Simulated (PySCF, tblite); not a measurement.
**C4H10GaNSi2: geometry, infrared bands and NMR shifts**

What infrared bands and NMR shifts should C4H10GaNSi2 (`C#C[SiH2][N]([SiH3])[GaH][CH]=C`) show?

The runs use tblite 0.8.0 and PySCF 2.14.0, with density-fitted response routines of our own; the level of theory stands in each step. All values are computed, except where a source is named. Atoms are numbered from 0 throughout.

## Step 1: Starting geometry

18 atoms, charge 0, multiplicity 1; geometry from: force field or distance geometry start.

Bonds of the start (Å): C0–C1 1.23, C1–Si2 1.80, Si2–N3 1.77, N3–Si4 1.79, N3–Ga5 1.79, Ga5–C6 2.15, C6–C7 1.32, C0–H8 1.07, Si2–H9 1.45, Si2–H10 1.49, Si4–H11 1.49, Si4–H12 1.47, Si4–H13 1.48, Ga5–H14 1.68, C6–H15 1.07, C7–H16 1.08, C7–H17 1.09.

## Step 2: Relaxing the molecule with GFN2-xTB

The job: settings as JSON, then the geometry in Å.

```
{"job": {"kind": "relax", "xc": "GFN2-xTB", "basis": "xTB"}, "charge": 0, "multiplicity": 1}
C     -0.179500     2.342400     2.370600
C     -0.280700     2.287500     1.149500
Si    -0.409000     2.156800    -0.645600
N     -0.268900     0.465900    -1.164700
Si    -1.840500    -0.385700    -1.234200
Ga     1.209400    -0.132200    -0.348500
C      1.912300    -1.769300     0.861300
C      1.159900    -2.830700     0.616900
H     -0.102300     2.379400     3.440300
H      0.592500     3.044300    -1.216700
H     -1.727100     2.733000    -1.044900
H     -1.840400    -1.535700    -0.290300
H     -2.988500     0.484600    -0.954100
H     -1.989300    -0.994100    -2.579700
H      2.364100     0.080900    -1.544500
H      2.721900    -1.740400     1.562600
H      1.320600    -3.782000     1.113000
H      0.336600    -2.798500    -0.102600
```

The run is started by

```sh
OMP_NUM_THREADS=1 python probes_run.py task.json out
```

One launch serves the whole session: the jobs run in the order shown.

Standard output:

```text
step      E/eV     max force
  0    -574.66757    3.795
  1    -574.77390    7.712
  2    -575.02046    2.167
  3    -575.08261    0.738
  4    -575.12776    0.524
  5    -575.16761    0.892
  6    -575.19985    0.746
  7    -575.23904    0.564
  8    -575.26581    0.327
  9    -575.28255    0.351
 10    -575.29913    0.345
 11    -575.31638    0.434
 12    -575.33372    0.419
 13    -575.35158    0.337
 14    -575.36884    0.241
 15    -575.38152    0.229
 16    -575.38980    0.231
 17    -575.39581    0.201
 18    -575.40066    0.177
 19    -575.40681    0.199
 20    -575.41465    0.262
 21    -575.42220    0.263
 22    -575.42763    0.183
 23    -575.43129    0.160
 24    -575.43486    0.152
 25    -575.43953    0.211
 26    -575.44464    0.178
 27    -575.44860    0.144
 28    -575.45113    0.095
 29    -575.45292    0.101
 30    -575.45435    0.098
 31    -575.45577    0.095
 32    -575.45725    0.098
 33    -575.45874    0.095
 34    -575.46006    0.100
 35    -575.46105    0.069
 36    -575.46192    0.073
 37    -575.46306    0.084
 38    -575.46472    0.122
 39    -575.46680    0.140
 40    -575.46883    0.127
 41    -575.47052    0.103
 42    -575.47219    0.114
 43    -575.47412    0.153
 44    -575.47626    0.142
 45    -575.47826    0.140
 46    -575.48025    0.152
 47    -575.48252    0.136
 48    -575.48543    0.171
 49    -575.48827    0.159
 50    -575.49038    0.102
 51    -575.49203    0.114
 52    -575.49404    0.184
 53    -575.49672    0.207
 54    -575.50096    0.168
 55    -575.50634    0.179
 56    -575.51202    0.217
 57    -575.51667    0.247
 58    -575.52209    0.183
 59    -575.52674    0.178
 60    -575.53465    0.221
 61    -575.54151    0.291
 62    -575.55353    0.262
 63    -575.56061    0.265
 64    -575.56429    0.364
 65    -575.56490    0.343
 66    -575.57068    0.264
 67    -575.57377    0.184
 68    -575.57603    0.160
 69    -575.57876    0.107
 70    -575.58121    0.087
 71    -575.58259    0.075
 72    -575.58389    0.085
 73    -575.58470    0.072
 74    -575.58567    0.073
 75    -575.58701    0.089
 76    -575.58866    0.084
 77    -575.59006    0.072
 78    -575.59093    0.075
 79    -575.59170    0.062
 80    -575.59261    0.048
 81    -575.59365    0.060
 82    -575.59476    0.067
 83    -575.59600    0.081
 84    -575.59739    0.093
 85    -575.59878    0.077
 86    -575.59992    0.058
 87    -575.60082    0.073
 88    -575.60160    0.070
 89    -575.60262    0.120
 90    -575.60388    0.129
 91    -575.60609    0.102
 92    -575.60701    0.078
 93    -575.60833    0.066
 94    -575.60907    0.049
 95    -575.60980    0.063
 96    -575.61047    0.072
 97    -575.61124    0.072
 98    -575.61193    0.063
 99    -575.61265    0.109
100    -575.61350    0.082
101    -575.61497    0.072
102    -575.61570    0.066
103    -575.61637    0.058
104    -575.61679    0.133
105    -575.61738    0.108
106    -575.61819    0.080
107    -575.61947    0.055
108    -575.61969    0.039
109    -575.62011    0.040
110    -575.62040    0.049
111    -575.62072    0.044
112    -575.62098    0.042
113    -575.62128    0.040
114    -575.62168    0.061
115    -575.62220    0.064
116    -575.62276    0.045
117    -575.62321    0.044
118    -575.62351    0.033
119    -575.62374    0.035
120    -575.62400    0.036
121    -575.62443    0.055
122    -575.62511    0.075
123    -575.62619    0.091
124    -575.62736    0.104
125    -575.62844    0.086
126    -575.62926    0.074
127    -575.63016    0.070
128    -575.63114    0.093
129    -575.63294    0.114
130    -575.63468    0.198
131    -575.63560    0.184
132    -575.64039    0.180
133    -575.64299    0.335
134    -575.64287    0.197
135    -575.64637    0.160
136    -575.64720    0.143
137    -575.64800    0.107
138    -575.64893    0.125
139    -575.65039    0.254
140    -575.65360    0.387
141    -575.65749    0.391
142    -575.66147    0.468
143    -575.66114    0.289
144    -575.66487    0.611
145    -575.66724    0.219
146    -575.66924    0.116
147    -575.67175    0.169
148    -575.67465    0.187
149    -575.67911    0.228
150    -575.68248    0.172
151    -575.68743    0.225
152    -575.69293    0.430
153    -575.69555    0.165
154    -575.69853    0.489
155    -575.70199    0.264
156    -575.70398    0.081
157    -575.70503    0.084
158    -575.70600    0.080
159    -575.70672    0.322
160    -575.70820    0.095
161    -575.70984    0.097
162    -575.71351    0.091
163    -575.71481    0.183
164    -575.71611    0.093
165    -575.71687    0.253
166    -575.71802    0.179
167    -575.71894    0.091
168    -575.72054    0.089
169    -575.72200    0.095
170    -575.72455    0.115
171    -575.72686    0.232
172    -575.73021    0.314
173    -575.73446    0.200
174    -575.74111    0.188
175    -575.74609    0.155
176    -575.74801    0.179
177    -575.75034    0.093
178    -575.75115    0.406
179    -575.75382    0.193
180    -575.75532    0.091
181    -575.75704    0.062
182    -575.75817    0.056
183    -575.75849    0.075
184    -575.75897    0.151
185    -575.75939    0.135
186    -575.75977    0.101
187    -575.76014    0.037
188    -575.76047    0.038
189    -575.76081    0.049
190    -575.76117    0.048
191    -575.76153    0.069
192    -575.76185    0.110
193    -575.76215    0.109
194    -575.76251    0.107
195    -575.76296    0.099
196    -575.76348    0.083
197    -575.76403    0.068
198    -575.76459    0.056
199    -575.76511    0.058
200    -575.76556    0.049
201    -575.76597    0.041
202    -575.76634    0.049
203    -575.76663    0.038
204    -575.76680    0.026
205    -575.76689    0.037
206    -575.76695    0.034
207    -575.76699    0.044
208    -575.76704    0.032
209    -575.76708    0.026
210    -575.76712    0.022
211    -575.76718    0.026
212    -575.76726    0.037
213    -575.76738    0.036
214    -575.76751    0.028
215    -575.76760    0.032
216    -575.76767    0.045
217    -575.76773    0.045
218    -575.76779    0.031
219    -575.76787    0.020
220    -575.76795    0.034
221    -575.76802    0.052
222    -575.76809    0.053
223    -575.76816    0.042
224    -575.76823    0.024
225    -575.76829    0.023
226    -575.76835    0.017
227    -575.76841    0.017
228    -575.76847    0.013
229    -575.76853    0.027
230    -575.76859    0.032
231    -575.76862    0.026
232    -575.76866    0.018
233    -575.76870    0.015
234    -575.76875    0.013
235    -575.76879    0.016
236    -575.76882    0.015
237    -575.76885    0.011
238    -575.76888    0.016
239    -575.76891    0.018
240    -575.76894    0.014
241    -575.76897    0.013
242    -575.76900    0.012
243    -575.76902    0.010
244    -575.76903    0.007
```

Relaxation path: (not every step is listed)

```csv
step,energy from step 0 (eV),largest force (eV/Å)
0,0.0000,3.7948
1,-0.1063,7.7121
2,-0.3529,2.1671
3,-0.4150,0.7379
4,-0.4602,0.5243
5,-0.5000,0.8919
6,-0.5323,0.7456
7,-0.5715,0.5637
8,-0.5982,0.3266
31,-0.7882,0.0950
54,-0.8334,0.1681
77,-0.9225,0.0718
100,-0.9459,0.0822
123,-0.9586,0.0912
146,-1.0017,0.1161
169,-1.0544,0.0952
192,-1.0943,0.1104
215,-1.1000,0.0321
238,-1.1013,0.0161
239,-1.1013,0.0180
240,-1.1014,0.0144
241,-1.1014,0.0132
242,-1.1014,0.0117
243,-1.1014,0.0104
244,-1.1015,0.0067
```

Close pairs (by a distance rule), those that changed most:

```
   bond  before (Å)  after (Å)  change (Å)
Si2–Ga5       2.819      3.000      +0.181
 Ga5–C6       2.154      2.011      -0.143
 N3–Ga5       1.791      1.916      +0.125
Ga5–H14       1.676      1.572      -0.104
 C1–Si2       1.804      1.878      +0.074
 N3–Si4       1.789      1.731      -0.057
 Si2–N3       1.774      1.720      -0.055
Si2–H10       1.493      1.468      -0.025
```

The end geometry stands in the next job.

## Step 3: Harmonic vibrations with GFN2-xTB

The job: settings as JSON, then the geometry in Å.

```
{"job": {"kind": "ir", "xc": "GFN2-xTB", "basis": "xTB"}, "charge": 0, "multiplicity": 1}
C      1.158064     1.985593     1.847902
C      0.101426     2.048175     1.259847
Si    -1.315364     1.734734     0.067657
N     -0.565464     0.457319    -0.805647
Si    -1.347115    -0.452143    -2.054544
Ga     1.228165     0.166579    -0.196950
C      1.590119    -1.532882     0.815149
C      0.599412    -2.384608     1.055164
H      2.006228     2.082266     2.474456
H     -1.564995     2.950167    -0.716682
H     -2.492930     1.324880     0.843131
H     -2.562984    -1.076023    -1.509497
H     -1.722712     0.443546    -3.157280
H     -0.383808    -1.473799    -2.495356
H      2.350977     1.002765    -0.911615
H      2.589938    -1.782177     1.170353
H      0.728336    -3.316790     1.591984
H     -0.406052    -2.171285     0.710272
```

Standard output:

```text
mode    cm-1     km/mol
  1      26.0      0.19
  2      45.0      0.16
  3      60.2      0.47
  4      77.8      2.59
  5      80.8      3.51
  6      92.7      0.75
  7     123.1      5.42
  8     137.3      2.76
  9     152.5      7.69
 10     184.6      3.47
 11     258.3     17.07
 12     292.8     15.36
 13     339.3     16.26
 14     363.6      8.03
 15     444.5     87.88
 16     483.0     10.88
 17     498.4     30.05
 18     515.9     29.26
 19     541.5    205.31
 20     570.9    107.62
 21     582.7    119.95
 22     607.9      2.05
 23     664.6     49.66
 24     674.7     24.23
 25     701.6    344.96
 26     757.2    178.96
 27     773.9     36.36
 28     782.7    304.85
 29     789.6    178.03
 30     822.0    697.90
 31     918.3     12.27
 32     964.9      6.30
 33    1027.1      8.88
 34    1033.8    527.56
 35    1222.4     20.82
 36    1393.5      0.16
 37    1571.7    510.35
 38    1627.0     65.48
 39    2144.5     16.81
 40    2158.9    267.65
 41    2167.5    158.58
 42    2186.5    135.93
 43    2194.8    708.31
 44    2213.7    337.07
 45    2942.8     61.10
 46    3015.5     26.36
 47    3034.1     72.21
 48    3269.8      0.67
```

Which atoms move in the most intense modes:

| cm⁻¹ | km/mol | atoms |
| --- | --- | --- |
| 702 | 345.0 | H10 30 %, H9 29 %, Si2 23 % |
| 783 | 304.9 | H11 33 %, H12 27 %, H13 21 % |
| 822 | 697.9 | H11 21 %, H12 20 %, Si4 15 %, H13 14 % |
| 1034 | 527.6 | N3 73 %, Si2 11 % |
| 1572 | 510.4 | H14 91 % |
| 2159 | 267.6 | H13 96 % |
| 2195 | 708.3 | H10 49 %, H9 27 %, H12 18 % |
| 2214 | 337.1 | H9 53 %, H10 40 % |

## Step 4: Shielding tensors: PBE0/pcSseg-1

Same as in step 3 but for these lines:

```diff
@@ -1,2 +1,2 @@
-{"job": {"kind": "ir", "xc": "GFN2-xTB", "basis": "xTB"}, "charge": 0, "multiplicity": 1}
+{"job": {"kind": "nmr", "xc": "PBE0", "basis": "pcSseg-1"}, "charge": 0, "multiplicity": 1}
 C      1.158064     1.985593     1.847902
```

Method: GIAO PBE0/pcSseg-1 NMR shielding, non-relativistic, gas phase.

Standard output:

```text
coarse grid: 70800 points
cycle   1  E = -2715.8296793169  dE =  8.222e-02  |g| = 1.124e+00  |ddm| = 4.114e+00
cycle   2  E = -2715.6557491606  dE =  1.739e-01  |g| = 1.458e+00  |ddm| = 1.711e+00
cycle   3  E = -2715.9651384227  dE = -3.094e-01  |g| = 2.539e-01  |ddm| = 1.228e+00
cycle   4  E = -2715.9786251437  dE = -1.349e-02  |g| = 9.186e-02  |ddm| = 2.716e-01
cycle   5  E = -2715.9799636259  dE = -1.338e-03  |g| = 3.730e-02  |ddm| = 7.763e-02
cycle   6  E = -2715.9802972283  dE = -3.336e-04  |g| = 8.630e-03  |ddm| = 3.034e-02
cycle   7  E = -2715.9803121656  dE = -1.494e-05  |g| = 1.891e-03  |ddm| = 8.561e-03
cycle   8  E = -2715.9803130940  dE = -9.284e-07  |g| = 4.715e-04  |ddm| = 2.440e-03
final grid: 146688 points
cycle   9  E = -2715.9803027601  dE = -1.512e-08  |g| = 7.056e-04  |ddm| = 2.546e-03
cycle  10  E = -2715.9803025266  dE =  2.335e-07  |g| = 1.186e-03  |ddm| = 1.471e-03
cycle  11  E = -2715.9803028905  dE = -3.639e-07  |g| = 1.135e-04  |ddm| = 9.023e-04
cycle  12  E = -2715.9803028939  dE = -3.415e-09  |g| = 2.587e-05  |ddm| = 1.136e-04
cycle  13  E = -2715.9803028940  dE = -1.392e-10  |g| = 1.032e-05  |ddm| = 2.361e-05
converged SCF energy = -2715.9803028940

GIAO shielding tensors (ppm)
atom      isotropic    diamagn.    paramagn.     s11        s22        s33       span
  0 C       80.480     260.369    -179.889     -3.503      7.443    237.502    241.005
  1 C       84.716     268.044    -183.328    -23.374      1.270    276.251    299.624
  2 Si     407.483     881.248    -473.766    346.782    410.748    464.918    118.136
  3 N      268.888     336.823     -67.935    252.208    271.164    283.292     31.084
  4 Si     404.832     880.459    -475.627    359.957    379.630    474.907    114.950
  5 Ga    1440.274    2641.322   -1201.048   1287.035   1370.440   1663.347    376.312
  6 C       33.695     262.992    -229.296    -86.802     21.320    166.568    253.370
  7 C       40.899     257.675    -216.776    -85.536     44.854    163.379    248.915
  8 H       29.244      32.501      -3.257     23.569     25.291     38.874     15.305
  9 H       26.368      28.137      -1.769     23.141     23.614     32.348      9.206
 10 H       26.451      29.286      -2.835     23.406     23.682     32.265      8.860
 11 H       26.679      29.693      -3.015     22.965     24.564     32.507      9.542
 12 H       26.777      28.723      -1.946     22.807     24.569     32.954     10.147
 13 H       26.942      30.111      -3.170     23.013     25.801     32.010      8.997
 14 H       25.893      29.911      -4.019     20.101     20.710     36.867     16.766
 15 H       24.706      31.664      -6.957     22.522     24.595     27.002      4.481
 16 H       24.869      29.252      -4.382     22.325     24.155     28.128      5.803
 17 H       25.255      35.776     -10.521     22.112     23.516     30.139      8.027
```

Wall time 91 s (1 thread of Arm Neoverse N1, shared host); peak memory 0.95 GiB.

The references, computed at this level on geometries of the same kind, shield at (ppm): 1H TMS 31.72, 13C TMS 186.9, 29Si TMS 349.2, 15N NH3 267.7. Their shielding less the atom's gives the shift. The references are single molecules in the gas phase, so shifts against H2O, NH3, PH3, H3PO4 or CFCl3 are not on the usual liquid scales and can be off by tens of ppm. Atoms listed in one row are averaged.

```
        atoms                           environment  σ (ppm)  δ (ppm)
           C6                             alkene CH     33.7    153.2
           C7                  terminal =CH2 carbon     40.9    146.0
           C0                terminal alkyne carbon     80.5    106.4
           C1                         alkyne carbon     84.7    102.2
          H15              hydrogen on an alkene CH    24.71     7.01
          H16    hydrogen on a terminal =CH2 carbon    24.87     6.85
          H17    hydrogen on a terminal =CH2 carbon    25.26     6.46
          H14       hydrogen on a Ga bonded to C, N    25.89     5.82
      H9, H10  hydrogen on a silicon bonded to C, N    26.41     5.31
H11, H12, H13     hydrogen on a silicon bonded to N    26.80     4.92
           H8  hydrogen on a terminal alkyne carbon    29.24     2.47
          Si4              silicon bonded to N, 3 H    404.8    -55.7
          Si2           silicon bonded to C, N, 2 H    407.5    -58.3
           N3           nitrogen bonded to Ga, 2 Si    268.9     -1.2
          Ga5                  Ga bonded to C, N, H     1440        –
```

The run also stored atomic charges by several schemes (e):

| atoms | Mulliken | IAO | Hirshfeld | ESP fit |
| --- | --- | --- | --- | --- |
| C0 | -0.16 | -0.17 | -0.05 | -0.32 |
| C1 | -0.24 | -0.29 | -0.11 | -0.15 |
| Si2 | 0.87 | 0.92 | 0.38 | 0.63 |
| N3 | -1.17 | -1.02 | -0.39 | -0.61 |
| Si4 | 0.63 | 0.74 | 0.33 | 0.46 |
| Ga5 | 0.91 | 0.68 | 0.42 | 0.62 |
| C6 | -0.56 | -0.42 | -0.18 | -0.33 |
| C7 | -0.15 | -0.27 | -0.09 | -0.30 |

Mayer bond orders: C0–C1 2.50, C1–Si2 0.80, Si2–N3 1.04, N3–Si4 0.93, N3–Ga5 0.56, Ga5–C6 0.79, C6–C7 1.95.

## Step 5: Summary of results

| quantity | value |
| --- | --- |
| strongest single infrared mode (GFN2-xTB) | 2195 cm⁻¹, 708 km/mol |
| zero-point energy (GFN2-xTB) | 68.0 kcal/mol |
| 13C shifts against TMS (PBE0/pcSseg-1) | 153.2, 146.0, 106.4, 102.2 ppm |
| 1H shifts against TMS (PBE0/pcSseg-1, means over atoms taken as alike) | 7.01, 6.85, 6.46, 5.82, 5.31, 4.92, 2.47 ppm |
| 29Si shifts against TMS (PBE0/pcSseg-1) | -55.7, -58.3 ppm |
| 15N shifts against NH3 (PBE0/pcSseg-1) | -1.2 ppm |
| shieldings of Ga (PBE0/pcSseg-1) | Ga5 1440.3 ppm |

Over 244 steps the energy fell by 1.101 eV; of the close pairs, Si2–Ga5 changed most, 2.819 to 3.000 Å. No mode is imaginary among the 48: a minimum at this level. The strongest single mode, at 2195 cm⁻¹, moves mainly H10 and H9. Unscaled tight-binding wavenumbers are off by several per cent, some by more. Its intensities can rank the bands wrongly. C6 (alkene CH) lies farthest downfield among carbon, at 153.2 ppm; the olefinic region. The most deshielded hydrogen is H15 (hydrogen on an alkene CH), at 7.01 ppm: olefinic region. At PBE0/pcSseg-1: The widest tensor belongs to Ga5: span 376 ppm, with a paramagnetic part of -1201 ppm. Spin-orbit coupling is left out, which matters for shieldings and couplings at and beside the heavy atoms.
